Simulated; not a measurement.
# LiIn2: structure types compared, part 2 of 2

Which of 2 starting structures gives the lowest energy for LiIn2? Each is relaxed alike.

DFT PBE, scalar-relativistic, plane waves, PAW.

## 5. Candidate B: YCd2 type (P-3m1, No. 164)

Symmetry: P-3m1, No. 164, trigonal system. Conventional cell: a = 4.859 Å, b = 4.859 Å, c = 3.485 Å, α = 90.00°, β = 90.00°, γ = 120.00°. Li (site symmetry -3m) has 12 In at 3.26 to 3.34 Å and 2 Li at 3.48 Å as nearest neighbours. In (site symmetry 3m) has 3 In at 2.81 Å as nearest neighbours.

```
Li In
1.0
     4.85943    0.00000    0.00000
    -2.42971    4.20839    0.00000
     0.00000    0.00000    3.48481
Li In
1 2
Direct
  0.00000 0.00000 0.00000
  0.33333 0.66667 0.47830
  0.66667 0.33333 0.52170
```

## 6. Probe: one point at the start (candidate B)

input.yaml reads:

```yaml
crystal:
  lattice:
    - [4.8594286129, 0.0, 0.0]
    - [-2.4297143065, 4.2083886267, 0.0]
    - [0.0, 0.0, 3.484812284]
  atoms:
    - { symbol: Li, position: [0.0, 0.0, 0.0] }
    - { symbol: In, position: [0.3333333333, 0.6666666667, 0.4783] }
    - { symbol: In, position: [0.6666666667, 0.3333333333, 0.5217] }
basis:
  ecutwfc: 420
kpoints:
  mp_grid: { grid: [6, 6, 6] }
hamiltonian:
  xc: pbe
scf:
  occupations: { method: gaussian, width: 0.1 }
  lower_state_search: "off"
output:
  forces: true
  stress: true
  eigenvalues: true
```

Run with:

```bash
> dft run input.yaml --threads 1 --pin off --max-ram 2560MiB --backend cpu --events-out ev --progress --plain --runs-dir out
```

The log of the run, shortened:

```text
Warning: RAYON_NUM_THREADS=1 ignored (pool sized by the plan → 1); use --threads N
[...]
Pseudopotentials: kind: paw
Pseudopotential: Li, paw, valence charge 3, recommended cutoff 420 eV (normal), Li.paw
Pseudopotential: In, paw, valence charge 13, recommended cutoff 420 eV (normal), In.paw
Functional definition: PBE
[...]
Crystal: 3 atoms, lattice volume = 71.266 Å³
[...]
  atom   3  In    -0.00000000     0.00000000     0.03681638
[...]
--- Stress (GPa, compression-positive) ---
        2.877410       0.000000      -0.000000
        0.000000       2.877410      -0.000000
        0.000000      -0.000000      -1.347048
  P = ⅓ Tr σ = 1.4693 GPa (14.693 kbar)
--- Band table (eV; the first three rows and the last of 34) ---
  k-point 0: bands = ["-39.3520", "-7.0228", "-6.8487", "-6.8487", "-6.7566", "-6.7566", "-6.5756", "-6.5716", "-6.5716", "-6.4657", "-6.4657", "-0.9001", "7.3332", "7.6347", "7.6347", "9.3113", "9.3113", "11.2866", "11.6912"]
[...]
```

Wall time 1.3 s (1 thread of Intel Xeon 6975P-C (Granite Rapids), shared host); peak memory 0.39 GiB.

From the probe: pressure 1.5 GPa, largest force 0.04 eV/Å, gap on this mesh none (metal). By this gap the next run takes a mesh of 12×12×14.

## 7. Full relaxation (candidate B)

Edit input.yaml of step 6 so:

```diff
@@ -12,3 +12,3 @@
 kpoints:
-  mp_grid: { grid: [6, 6, 6] }
+  mp_grid: { grid: [12, 12, 14] }
 hamiltonian:
@@ -17,3 +17,2 @@
   occupations: { method: gaussian, width: 0.1 }
-  lower_state_search: "off"
 output:
@@ -22 +21,6 @@
   eigenvalues: true
+relax:
+  adjacent_minimum: "off"
+  f_tol: 0.01
+  max_steps: 80
+  cell: { stress_tol: 0.05 }
```

Run with:

```bash
> dft run input.yaml --threads 1 --pin off --max-ram 2560MiB --backend cpu --events-out ev --progress --plain --runs-dir out
```

The log of the run:

```text
Warning: RAYON_NUM_THREADS=1 ignored (pool sized by the plan → 1); use --threads N
[... 9 set-up lines as earlier in the session ...]
Crystal: 3 atoms, lattice volume = 71.266 Å³
Basis set: ecut = 420 eV, 1361 PW (Γ), exchange–correlation on 72×72×48 points (8 copies of the dense FFT grid, shifted against one another)
Bands: 19, of which v1, the nominal top of the filled ones, is band 15 counted from 1 (14 counted from 0)
Symmetry: 12 space group operations
Space group: P-3m1 (ITA 164), of the structure as read, at distance tolerance 4.1e-5 Å
k-points: 224 of 2016
[... 8 set-up lines as earlier in the session ...]
SCF iter   1: F=—  HF=-11400.743423 eV  |F-HF|=—  |Δ(HF+E_count)|=         —  Δρ=1.15e-3  dr2=1.35e-3  ethr=1.77e-3  ⟨swp⟩=5.6  Hψ=20704  notcnv=0
preconditioner: auto → Kerker (q_TF=auto, 2.349 Å⁻¹)  [metal: Δε(μ)=0.011 eV  Ē_g=15.161 eV  σ=0.100 eV  W_gap=0.06  n_scr=20 (ndim 8)  ℏωp=22.9 eV  f_vac=0.000  D(μ)=0.99/eV (n_scr^D=6)]
SCF iter   2: F=—  HF=-11400.741431 eV  |F-HF|=—  |Δ(HF+E_count)|=   1.99e-3  Δρ=8.09e-4  dr2=7.45e-4  ethr=4.66e-6  ⟨swp⟩=2.0  Hψ=8685  notcnv=0
SCF iter   3: F=—  HF=-11400.741436 eV  |F-HF|=—  |Δ(HF+E_count)|=   4.29e-6  Δρ=4.60e-4  dr2=3.33e-4  ethr=2.57e-6  ⟨swp⟩=1.0  Hψ=4182  notcnv=0
SCF iter   4: F=—  HF=-11400.741418 eV  |F-HF|=—  |Δ(HF+E_count)|=   1.75e-5  Δρ=1.80e-4  dr2=2.47e-5  ethr=1.15e-6  ⟨swp⟩=2.0  Hψ=4971  notcnv=0
SCF iter   5: F=—  HF=-11400.741420 eV  |F-HF|=—  |Δ(HF+E_count)|=   1.96e-6  Δρ=4.05e-5  dr2=1.18e-6  ethr=8.53e-8  ⟨swp⟩=3.0  Hψ=7276  notcnv=0
SCF iter   6: F=—  HF=-11400.741420 eV  |F-HF|=—  |Δ(HF+E_count)|=   3.34e-8  Δρ=1.62e-5  dr2=1.34e-7  ethr=4.08e-9  ⟨swp⟩=2.0  Hψ=7208  notcnv=0
SCF iter   7: F=-11400.741420 eV  HF=-11400.741420 eV  |F-HF|=1.87e-8  |Δ(HF+E_count)|=   2.21e-8  Δρ=6.24e-6  dr2=2.17e-8  ethr=3.45e-10  ⟨swp⟩=5.1  Hψ=14005  notcnv=0
SCF 1 converged in 7 iterations: F = -11400.741420 eV  dr2 = 2.17e-8
relax step   1: F+E_penalty+E_count = -11400.74142013 eV  Δ(F+E_penalty+E_count) = +0.000e0 eV  max|allowed force component| = 2.679e-2 eV/Å  Δτ_max = 0.0000 Å  P = +1.326 GPa  Ω = 71.266 Å³  (7 SCF iters, dr2 threshold 1.00e-7 eV, accepted)
Crystal: 3 atoms, lattice volume = 73.204 Å³
Basis set: ecut = 420 eV, 1433 PW (Γ), exchange–correlation on 72×72×48 points (8 copies of the dense FFT grid, shifted against one another)
[... 2 set-up lines as earlier in the session ...]
iter 1 solved again at ethr=9.95e-6 eV; its pass at ethr=3.10e-3 eV (dr2=2.89e-3 eV) is discarded
SCF iter   1: F=—  HF=-11400.782399 eV  |F-HF|=—  |Δ(HF+E_count)|=         —  Δρ=2.02e-3  dr2=3.20e-3  ethr=9.95e-6  ⟨swp⟩=2.2  Hψ=28550  notcnv=0
preconditioner: auto → none  [metal: Δε(μ)=0.010 eV  Ē_g=15.048 eV  σ=0.100 eV  W_gap=0.05  n_scr=8 (ndim 8)  ℏωp=22.6 eV  f_vac=0.000  D(μ)=1.16/eV (n_scr^D=6)]
SCF iter   2: F=—  HF=-11400.781881 eV  |F-HF|=—  |Δ(HF+E_count)|=   5.18e-4  Δρ=9.73e-4  dr2=5.26e-4  ethr=9.95e-6  ⟨swp⟩=2.6  Hψ=7329  notcnv=0
SCF iter   3: F=—  HF=-11400.781926 eV  |F-HF|=—  |Δ(HF+E_count)|=   4.44e-5  Δρ=2.13e-4  dr2=3.14e-5  ethr=1.81e-6  ⟨swp⟩=2.2  Hψ=6392  notcnv=0
SCF iter   4: F=—  HF=-11400.781930 eV  |F-HF|=—  |Δ(HF+E_count)|=   4.36e-6  Δρ=5.87e-5  dr2=1.15e-6  ethr=1.08e-7  ⟨swp⟩=2.0  Hψ=7255  notcnv=0
SCF iter   5: F=-11400.781930 eV  HF=-11400.781930 eV  |F-HF|=2.80e-9  |Δ(HF+E_count)|=   4.27e-7  Δρ=5.86e-6  dr2=1.59e-8  ethr=1.03e-9  ⟨swp⟩=6.1  Hψ=19745  notcnv=0
SCF 2 converged in 5 iterations: F = -11400.781930 eV  dr2 = 1.59e-8
relax step   2: F+E_penalty+E_count = -11400.78193028 eV  Δ(F+E_penalty+E_count) = -4.051e-2 eV  max|allowed force component| = 5.743e-3 eV/Å  Δτ_max = 0.0074 Å  P = -0.151 GPa  Ω = 73.204 Å³  energy of the carried Pulay correction = -3.781e-4 eV  (5 SCF iters, dr2 threshold 3.00e-7 eV, accepted)
Crystal: 3 atoms, lattice volume = 72.362 Å³
iter 1 solved again at ethr=3.71e-6 eV; its pass at ethr=3.10e-3 eV (dr2=1.08e-3 eV) is discarded
SCF iter   1: F=—  HF=-11400.789197 eV  |F-HF|=—  |Δ(HF+E_count)|=         —  Δρ=9.65e-4  dr2=1.09e-3  ethr=3.71e-6  ⟨swp⟩=2.0  Hψ=28517  notcnv=0
preconditioner: auto → none  [metal: Δε(μ)=0.043 eV  Ē_g=15.043 eV  σ=0.100 eV  W_gap=0.24  n_scr=8 (ndim 8)  ℏωp=22.7 eV  f_vac=0.000  D(μ)=1.19/eV (n_scr^D=6)]
SCF iter   2: F=—  HF=-11400.788928 eV  |F-HF|=—  |Δ(HF+E_count)|=   2.69e-4  Δρ=3.83e-4  dr2=1.12e-4  ethr=3.71e-6  ⟨swp⟩=1.8  Hψ=4552  notcnv=0
SCF iter   3: F=—  HF=-11400.788925 eV  |F-HF|=—  |Δ(HF+E_count)|=   3.02e-6  Δρ=1.00e-4  dr2=3.92e-6  ethr=3.86e-7  ⟨swp⟩=2.8  Hψ=7395  notcnv=0
SCF iter   4: F=-11400.788925 eV  HF=-11400.788925 eV  |F-HF|=5.58e-8  |Δ(HF+E_count)|=   4.78e-7  Δρ=2.58e-5  dr2=2.68e-7  ethr=1.03e-9  ⟨swp⟩=6.9  Hψ=20722  notcnv=0
SCF 3 converged in 4 iterations: F = -11400.788925 eV  dr2 = 2.68e-7
relax step   3: F+E_penalty+E_count = -11400.78892533 eV  Δ(F+E_penalty+E_count) = -6.995e-3 eV  max|allowed force component| = 7.381e-4 eV/Å  Δτ_max = 0.0047 Å  P = +0.070 GPa  Ω = 72.362 Å³  energy of the carried Pulay correction = -2.160e-4 eV  (4 SCF iters, dr2 threshold 3.00e-7 eV, accepted)
[... 8 lines left out ...]
relax step   4: F+E_penalty+E_count = -11400.78911305 eV  Δ(F+E_penalty+E_count) = -1.877e-4 eV  max|allowed force component| = 3.415e-4 eV/Å  Δτ_max = 0.0002 Å  P = +0.031 GPa  Ω = 72.417 Å³  energy of the carried Pulay correction = -2.267e-4 eV  (4 SCF iters, dr2 threshold 4.14e-8 eV, accepted)
[... 8 lines left out ...]
relax step   5: F+E_penalty+E_count = -11400.78917955 eV  Δ(F+E_penalty+E_count) = -6.650e-5 eV  max|allowed force component| = 1.453e-3 eV/Å  Δτ_max = 0.0007 Å  P = +0.002 GPa  Ω = 72.458 Å³  energy of the carried Pulay correction = -2.346e-4 eV  (4 SCF iters, dr2 threshold 8.28e-9 eV, accepted)
[... 9 lines left out ...]
relax step   6: F+E_penalty+E_count = -11400.78919742 eV  Δ(F+E_penalty+E_count) = -1.786e-5 eV  max|allowed force component| = 2.128e-3 eV/Å  Δτ_max = 0.0021 Å  P = -0.003 GPa  Ω = 72.458 Å³  energy of the carried Pulay correction = -2.346e-4 eV  (6 SCF iters, accepted)
[... 10 lines left out ...]
relax step   7: F+E_penalty+E_count = -11400.78921110 eV  Δ(F+E_penalty+E_count) = -1.369e-5 eV  max|allowed force component| = 2.182e-3 eV/Å  Δτ_max = 0.0042 Å  P = -0.005 GPa  Ω = 72.463 Å³  energy of the carried Pulay correction = -2.356e-4 eV  (6 SCF iters, accepted)
[... 13 lines left out ...]
relax step   8: F+E_penalty+E_count = -11400.78907652 eV  Δ(F+E_penalty+E_count) = +1.346e-4 eV  max|allowed force component| = 7.328e-5 eV/Å  Δτ_max = 0.0795 Å  P = -0.035 GPa  Ω = 72.529 Å³  energy of the carried Pulay correction = -2.484e-4 eV  (8 SCF iters, rejected (line search))
[... 11 lines left out ...]
relax step   9: F+E_penalty+E_count = -11400.78932102 eV  Δ(F+E_penalty+E_count) = -1.099e-4 eV  max|allowed force component| = 1.179e-3 eV/Å  Δτ_max = 0.0394 Å  P = -0.016 GPa  Ω = 72.516 Å³  energy of the carried Pulay correction = -2.458e-4 eV  (7 SCF iters, accepted)
[... 1 set-up line as earlier in the session ...]
iter 1 solved again at ethr=4.38e-7 eV; its pass at ethr=3.10e-3 eV (dr2=1.27e-4 eV) is discarded
SCF iter   1: F=—  HF=-11400.789447 eV  |F-HF|=—  |Δ(HF+E_count)|=         —  Δρ=1.17e-4  dr2=9.04e-7  ethr=4.38e-7  ⟨swp⟩=2.3  Hψ=30084  notcnv=0
preconditioner: auto → none  [metal: Δε(μ)=0.011 eV  Ē_g=15.049 eV  σ=0.100 eV  W_gap=0.06  n_scr=8 (ndim 8)  ℏωp=22.7 eV  f_vac=0.000  D(μ)=1.24/eV (n_scr^D=6)]
SCF iter   2: F=—  HF=-11400.789497 eV  |F-HF|=—  |Δ(HF+E_count)|=   5.06e-5  Δρ=5.73e-5  dr2=1.91e-7  ethr=3.12e-9  ⟨swp⟩=2.0  Hψ=7523  notcnv=0
SCF iter   3: F=—  HF=-11400.789512 eV  |F-HF|=—  |Δ(HF+E_count)|=   1.46e-5  Δρ=8.48e-6  dr2=8.83e-9  ethr=6.59e-10  ⟨swp⟩=2.0  Hψ=7529  notcnv=0
SCF iter   4: F=—  HF=-11400.789512 eV  |F-HF|=—  |Δ(HF+E_count)|=   2.85e-7  Δρ=1.19e-6  dr2=5.23e-10  ethr=3.04e-11  ⟨swp⟩=2.0  Hψ=7523  notcnv=0
SCF iter   5: F=—  HF=-11400.789512 eV  |F-HF|=—  |Δ(HF+E_count)|=   2.82e-9  Δρ=3.84e-7  dr2=4.28e-11  ethr=1.80e-12  ⟨swp⟩=2.0  Hψ=7296  notcnv=0
SCF iter   6: F=-11400.789512 eV  HF=-11400.789512 eV  |F-HF|=3.64e-12  |Δ(HF+E_count)|=  3.24e-10  Δρ=5.71e-8  dr2=1.43e-12  ethr=1.00e-12  ⟨swp⟩=5.5  Hψ=17887  notcnv=0
SCF 10 converged in 6 iterations: F = -11400.789512 eV  dr2 = 1.43e-12
relax step  10: F+E_penalty+E_count = -11400.78951210 eV  Δ(F+E_penalty+E_count) = -1.911e-4 eV  max|allowed force component| = 1.205e-3 eV/Å  Δτ_max = 0.0000 Å  P = -0.025 GPa  Ω = 72.516 Å³  stress off target by 2.56e-2 GPa  SCF on the basis re-selected at this cell (its energy is not comparable with the rows above)  (6 SCF iters)
basis re-selected at this cell: Δ(F+E_penalty+E_count) = -1.911e-4 eV, ΔP = -0.010 GPa vs the last step (what re-selecting the basis moved, of the pressure what is left beyond the Pulay correction that the steps carried, after the strain that the cell walked since its last selection, with what the two solves' SCF thresholds leave and, on support functions, any second-order correction that the steps lacked; it is no measure of the basis error at this ecutwfc). This SCF's stress stands 2.56e-2 GPa from its target on what of the cell is left free (relax.cell.stress_tol is 5.00e-2 GPa) and its largest allowed force component is 1.21e-3 eV/Å (relax.f_tol is 1.00e-2 eV/Å): within both
SCF converged after 6 iterations
Free energy (F): -11400.789512 eV
Harris-Foulkes:  -11400.789512 eV  (|F-HF|=3.64e-12)
Internal energy: -11400.783314 eV  (E = F + TS)
E sigma→0 (E₀):  -11400.786413 eV
Entropy (-TS):   -0.006198 eV (-2.066 meV/atom)
Fermi energy:    7.737085 eV
--- Per-component energies (eV) ---
  E_band       = -186.767051
  E_kinetic    = 505.264917
  E_local      = -2654.594602  (includes V_loc(G=0)·N_el)
  E_nonlocal   = 698.543283
  E_hartree    = 1045.441942
  E_xc         = -441.892861
  E_vxc        = -212.968678  (∫ρ·V_xc dr)
  E_paw        = -8327.164648  (= ΣΔE_a)
  E_vpaw       = -613.895902  (= ΣTr[D̂ρ^β])
  E_aug_tail   = 0.000062  (compensation charges beyond the density's cutoff)
  E_ewald      = -2226.381406
  E_smearing   = -0.006198  (= −TS)
  E_closure    = -0.000000  (closes the sum)
  Σ components = -11400.789512   (vs F -11400.789512, Δ=0.00e0)
--- Forces (eV/Å), atoms counted from 1 ---
  atom   1  Li    -0.00000000    -0.00000000     0.00000000
  atom   2  In     0.00000000    -0.00000000     0.00120533
  atom   3  In    -0.00000000     0.00000000    -0.00120533
  max |Σ_I F_I| component: 2.78e-17 eV/Å
--- Stress (GPa, compression-positive) ---
       -0.025634      -0.000000       0.000000
       -0.000000      -0.025634       0.000000
        0.000000       0.000000      -0.024262
  P = ⅓ Tr σ = -0.0252 GPa (-0.252 kbar)
--- Band table (eV; the first three rows and the last of 224) ---
  k-point 0: bands = ["-39.4979", "-7.1729", "-6.9497", "-6.9497", "-6.8439", "-6.8350", "-6.8350", "-6.7376", "-6.7376", "-6.6287", "-6.6287", "-0.9874", "6.2022", "7.0841", "7.0841", "8.6940", "8.6940", "10.9412", "12.6335"]
  k-point 1: bands = ["-39.4978", "-7.1590", "-6.9492", "-6.9492", "-6.8426", "-6.8426", "-6.8259", "-6.7369", "-6.7369", "-6.6337", "-6.6337", "-0.9162", "6.2667", "7.1588", "7.1588", "8.7664", "8.7664", "10.9466", "11.8077"]
  k-point 2: bands = ["-39.4975", "-7.1201", "-6.9479", "-6.9479", "-6.8639", "-6.8639", "-6.7753", "-6.7349", "-6.7349", "-6.6479", "-6.6479", "-0.7025", "6.4622", "7.3785", "7.3785", "8.9828", "8.9828", "10.2096", "11.0776"]
  k-point 223: bands = ["-39.4955", "-7.1736", "-7.0385", "-6.9629", "-6.9629", "-6.8716", "-6.8716", "-6.6954", "-6.5303", "-6.5303", "-6.4363", "3.9049", "3.9049", "6.0261", "6.2005", "6.2005", "10.1135", "13.1023", "13.6132"]
--- Relaxed structure (9 steps of the walk, 8 accepted, 1 SCFs on fresh bases) ---
  F+E_penalty+E_count = -11400.78951210 eV   max|allowed force component| = 1.205e-3 eV/Å   (the final SCF, on the basis selected at the relaxed cell)
  cell:  # Å, volume = 72.5160 Å³
    - [5.0449220659611225, 2.9969494034251875e-11, -9.706604545542357e-33]
    - [-2.522461033006515, 4.369030669220019, 2.863819090995852e-32]
    - [-6.960837878511586e-33, 1.9695393997338983e-32, 3.289988234315518]
  atoms:
    - { symbol: Li, position: [-6.085645814618913e-34, 4.627256032565424e-34, -8.81512662670468e-20] }
    - { symbol: In, position: [0.33333333333333337, 0.6666666666666666, 0.4880628332749527] }
    - { symbol: In, position: [0.6666666666666666, 0.3333333333333333, 0.5119371667250474] }
```

Run time: 80 s. Hardware: 1 thread of Intel Xeon 6975P-C (Granite Rapids), shared host; peak memory 0.58 GiB.

The steps of the relaxation:

```csv
step,E - E(step 1) (eV/cell),largest force component (eV/Å),pressure (GPa),volume (Å³)
1,0.0000,0.0268,1.33,71.27
2,-0.0405,0.0057,-0.15,73.20
3,-0.0475,0.0007,0.07,72.36
4,-0.0477,0.0003,0.03,72.42
5,-0.0478,0.0015,0.00,72.46
6,-0.0478,0.0021,0.00,72.46
7,-0.0478,0.0022,0.00,72.46
8,-0.0477,0.0001,-0.04,72.53
9,-0.0479,0.0012,-0.02,72.52
10,-0.0481,0.0012,-0.03,72.52
```

Step 1 is the start. Step 10 repeats the geometry before it on a plane-wave basis chosen anew for that cell, so its energy need not be comparable with the rows above. Step 8 was tried and not accepted.

|  | before | after | change |
| --- | --- | --- | --- |
| a (Å) | 4.859 | 5.045 | +3.8 % |
| b (Å) | 4.859 | 5.045 | +3.8 % |
| c (Å) | 3.485 | 3.290 | -5.6 % |
| volume (Å³/atom) | 23.76 | 24.17 | +1.8 % |
| shortest distance (Å) | 2.810 | 2.914 | +3.7 % |
| space group (0.01 Å) | P-3m1 | P-3m1 | same |

Forces and stress were held to the start's 12 operations: a distortion of lower symmetry was not tested.

## 8. Variant: structure, pseudopotentials.kind nc

input.yaml reads:

```yaml
crystal:
  lattice:
    - [5.044922066, 0.0, 0.0]
    - [-2.522461033, 4.3690306692, 0.0]
    - [0.0, 0.0, 3.2899882343]
  atoms:
    - { symbol: Li, position: [0.0, 0.0, 0.0] }
    - { symbol: In, position: [0.3333333333, 0.6666666667, 0.4880628333] }
    - { symbol: In, position: [0.6666666667, 0.3333333333, 0.5119371667] }
basis:
  ecutwfc: 420
kpoints:
  mp_grid: { grid: [12, 12, 14] }
hamiltonian:
  xc: pbe
  pseudopotentials: { kind: nc }
scf:
  occupations: { method: gaussian, width: 0.1 }
output:
  forces: true
  eigenvalues: true
  stress: true
```

Run with:

```bash
> dft run input.yaml --threads 1 --pin off --max-ram 2560MiB --backend cpu --events-out ev --progress --plain --runs-dir out
```

The log of the run, shortened:

```text
Warning: basis.ecutwfc = 420 eV is below the records' recommended 1034.032677 eV, and the density's cutoff is lower with it unless basis.ecutrho_ratio is high enough to keep the records' density cutoff: compare with a run at a higher cutoff
Warning: RAYON_NUM_THREADS=1 ignored (pool sized by the plan → 1); use --threads N
[...]
Pseudopotentials: kind: nc
Pseudopotential: Li, nc, valence charge 3, recommended cutoff 1034.032677 eV (normal), Li.nc.paw
Pseudopotential: In, nc, valence charge 13, recommended cutoff 952.398519 eV (normal), In.nc.paw
[... 1 set-up line as earlier in the session ...]
[...]
  atom   1  Li     0.00000000     0.00000000     0.00000000
  atom   2  In    -0.00000000    -0.00000000    -0.00387872
  atom   3  In     0.00000000     0.00000000     0.00387872
[...]
--- Stress (GPa, compression-positive) ---
       -0.776532       0.000000       0.000000
       -0.000000      -0.776532       0.000000
        0.000000      -0.000000      -0.539469
  P = ⅓ Tr σ = -0.6975 GPa (-6.975 kbar)
--- Band table (eV; the first three rows and the last of 224) ---
  k-point 0: bands = ["-38.6954", "-7.3476", "-7.0945", "-6.8341", "-6.8341", "-6.7595", "-6.7595", "-6.7520", "-6.7520", "-6.4713", "-6.4713", "-0.7539", "6.3208", "7.4023", "7.4023", "9.0550", "9.0550", "11.3538", "12.8739"]
[...]
```

Wall time 8.2 s (1 thread of Intel Xeon 6975P-C (Granite Rapids), shared host); peak memory 0.44 GiB.

| run | ending | energy change | pressure (GPa) | gap (eV) | force (eV/Å) | cycles | time |
| --- | --- | --- | --- | --- | --- | --- | --- |
| step 7 | converged | - | 0.0 | 0.00 | 0.00 | - | 80 s |
| variant | converged | not comparable | -0.7 | 0.00 | 0.00 | 8 | 8.2 s |

After a change of potentials the difference of the totals has no physical meaning; the pressure goes from 0.0 to -0.7 GPa. The cutoff is far under what these potentials recommend, so these values carry a basis error that can be large.

## 9. Results

What follows sums up all 2 parts.

Formation energies count from the elements, computed with the same settings in runs not shown here.

| candidate | start | space group at the end | atoms | volume (Å³/atom) | energy above the lowest (meV/atom) | gap on the mesh (eV) | formation energy (eV/atom) |
| --- | --- | --- | --- | --- | --- | --- | --- |
| A | ThAs2 type (P4/nmm, No. 129) | P4/nmm | 6 | 23.87 | 0.0 | 0.00 | -0.145 |
| B | YCd2 type (P-3m1, No. 164) | P-3m1 | 3 | 24.17 | 8.1 | 0.00 | -0.137 |

A (P4/nmm) is lowest, 8 meV/atom under B. The ranking holds among these candidates alone. With -0.14 eV/atom the lowest lies under the elements, which doesn't yet make it stable against other compounds of them.
